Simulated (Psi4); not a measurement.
# SnH4 (SMILES [SnH4]): TPSS/def2-SVP (core potential, sweep point 4)

What is the vertical ionisation energy of SnH4 at TPSS/def2-SVP (core potential, sweep point 4)? 

The results are computed with Psi4 1.11.

4 further runs of the same task are left out: 4 set aside as unsound or not needed.

## (1) Starting point

SnH4 has 5 atoms, charge 0, and is taken as a singlet. SMILES: `[SnH4]`. The coordinates come from a PBE0-D4/def2-TZVP relaxation.

Bond lengths: Sn1–H2 1.704 Å, Sn1–H3 1.704 Å, Sn1–H4 1.704 Å, Sn1–H5 1.704 Å. Angles: H2–Sn1–H3 109.5°, H2–Sn1–H4 109.5°, H2–Sn1–H5 109.5°, H3–Sn1–H4 109.5°, H3–Sn1–H5 109.5°, H4–Sn1–H5 109.5°.

## (2) A single-point energy at TPSS/def2-SVP (core potential, sweep point 4)

Contents of input.in:

```
memory 1.6 GB

molecule system {
  0 1
  Sn     0.000030     0.000010     0.000040
  H      0.823920    -0.853480     1.222940
  H     -1.563610     0.403420     0.543140
  H     -0.116810    -0.974610    -1.392490
  H      0.856470     1.424640    -0.373640
  units angstrom
  symmetry c1
}

set basis def2-SVP
set reference rks
set puream true
set scf_type pk
set dft_radial_points 99
set dft_spherical_points 590
set d_convergence 1e-05
set e_convergence 1e-05

e_tot = energy("tpss")
print_variables()
```

Started as:

```
$ psi4 input.in input.out -n 1
```

input.out:

```text
[...]
    !!!  WARNING: ECP capability is in beta. Please check occupations closely.  !!!
[...]
  Running in c1 symmetry.
[...]
  Nuclear repulsion =   28.473969965174199
[...]
  Multiplicity = 1
[...]
  Nalpha       = 13
  Nbeta        = 13
[...]
    Number of basis functions: 46
[...]
   @RKS iter   1:  -216.51843053459757   -1.26971e+00   6.26282e-03 ADIIS/DIIS
[...]
   @RKS iter   6:  -216.57735742288716   -2.59606e-07   2.49395e-06 DIIS
[...]
    Orbital Energies [Eh]
    ---------------------
    Doubly Occupied:
       1A     -4.926841     2A     -3.298159     3A     -3.298157
       4A     -3.298156     5A     -0.942888     6A     -0.942887
       7A     -0.942887     8A     -0.938773     9A     -0.938771
      10A     -0.482043    11A     -0.298186    12A     -0.298175
      13A     -0.298144
[...]
  @RKS Final Energy:  -216.57735742288716
   => Energetics <=
    Nuclear Repulsion Energy =             28.4739699651741986
    One-Electron Energy =                -435.0904207508475565
    Two-Electron Energy =                 209.4388139491581740
    DFT Exchange-Correlation Energy =     -19.3997205863719842
    Empirical Dispersion Energy =           0.0000000000000000
    VV10 Nonlocal Energy =                  0.0000000000000000
    Total Energy =                       -216.5773574228871610
[...]
 Multipole Moments:
 ------------------------------------------------------------------------------------
     Multipole            Electronic (a.u.)      Nuclear  (a.u.)        Total (a.u.)
 ------------------------------------------------------------------------------------
 L = 1.  Multiply by 2.5417464519 to convert [e a0] to [Debye]
 Dipole X            :          0.0002839           -0.0002235            0.0000603
 Dipole Y            :          0.0000883           -0.0001043           -0.0000160
 Dipole Z            :          0.0003902           -0.0003129            0.0000772
 Magnitude           :                                                    0.0000993
[...]
```

Run time: 12 s. Hardware: 1 thread of Intel Xeon at 2.70GHz, shared host; peak memory 1.1 GiB.

## (3) The doublet cation

Contents of calc.inp:

```
memory 1.6 GB

molecule molecule1 {
  1 2
  Sn     0.000030     0.000010     0.000040
  H      0.823920    -0.853480     1.222940
  H     -1.563610     0.403420     0.543140
  H     -0.116810    -0.974610    -1.392490
  H      0.856470     1.424640    -0.373640
  symmetry c1
}

set globals {
  basis def2-SVP
  reference uks
  puream true
  scf_type pk
  dft_radial_points 99
  dft_spherical_points 590
  d_convergence 1e-05
  e_convergence 1e-05
  maxiter 100
}

e_tot = energy("tpss")
```

Started as:

```
$ psi4 -i calc.inp -o calc.out -n 1
```

calc.out:

```text
[...]
    !!!  WARNING: ECP capability is in beta. Please check occupations closely.  !!!
[...]
  Running in c1 symmetry.
[...]
  Nuclear repulsion =   28.473969965174199
[...]
  Multiplicity = 2
[...]
  Nalpha       = 13
  Nbeta        = 12
[...]
    Number of basis functions: 46
[...]
   @UKS iter   1:  -216.11909259617875   -8.70375e-01   4.95842e-03 ADIIS/DIIS
[...]
   @UKS iter  18:  -216.16048907818367   -8.19539e-07   8.28674e-06 DIIS
[...]
   @S^2 Observed:                7.582651092E-01
[...]
    Orbital Energies [Eh]
    ---------------------
    Alpha Occupied:
       1A     -5.208608     2A     -3.585020     3A     -3.577454
       4A     -3.577454     5A     -1.227436     6A     -1.227435
       7A     -1.224973     8A     -1.220713     9A     -1.215494
      10A     -0.760007    11A     -0.578620    12A     -0.571531
      13A     -0.571518
    Alpha Virtual:
      14A     -0.241954    15A     -0.221832    16A     -0.219477
      17A     -0.219454    18A     -0.039465    19A     -0.024276
      20A     -0.015556    21A     -0.015551    22A      0.021492
      23A      0.033916    24A      0.197514    25A      0.197529
[...]
  @UKS Final Energy:  -216.16048907818367
   => Energetics <=
    Nuclear Repulsion Energy =             28.4739699651741986
    One-Electron Energy =                -427.8493381685157146
    Two-Electron Energy =                 202.3174322374125609
    DFT Exchange-Correlation Energy =     -19.1025531122547179
    Empirical Dispersion Energy =           0.0000000000000000
    VV10 Nonlocal Energy =                  0.0000000000000000
    Total Energy =                       -216.1604890781836730
[...]
 Multipole Moments:
 ------------------------------------------------------------------------------------
     Multipole            Electronic (a.u.)      Nuclear  (a.u.)        Total (a.u.)
 ------------------------------------------------------------------------------------
 L = 1.  Multiply by 2.5417464519 to convert [e a0] to [Debye]
 Dipole X            :         -0.0002833           -0.0002235           -0.0005068
 Dipole Y            :          0.0001390           -0.0001043            0.0000347
 Dipole Z            :          0.0001299           -0.0003129           -0.0001830
 Magnitude           :                                                    0.0005400
[...]
```

Run time: 41 s. Hardware: 1 thread of Intel Xeon at 2.70GHz, shared host; peak memory 1.1 GiB.

## (4) Summary of results

At TPSS/def2-SVP (core potential, sweep point 4):

| quantity | value |
| --- | --- |
| singlet SnH4: total energy | -216.57736 Eh |
| singlet SnH4: dipole moment | 0.00 D |
| singlet SnH4: HOMO energy | -8.11 eV |
| singlet SnH4: LUMO energy | 0.33 eV |
| singlet SnH4: HOMO–LUMO gap | 8.44 eV |
| doublet cation: total energy | -216.16049 Eh |
| doublet cation: HOMO energy (highest over α and β) | -14.70 eV |
| doublet cation: LUMO energy (lowest over α and β) | -14.59 eV |
| doublet cation: ⟨S²⟩ | 0.758 |
| vertical ionisation energy (to the doublet cation) | 11.344 eV |

The vertical ionisation energy comes to 11.34 eV (1094 kJ/mol). The negative HOMO energy of the first species, 8.11 eV, lies 3.23 eV below that difference.
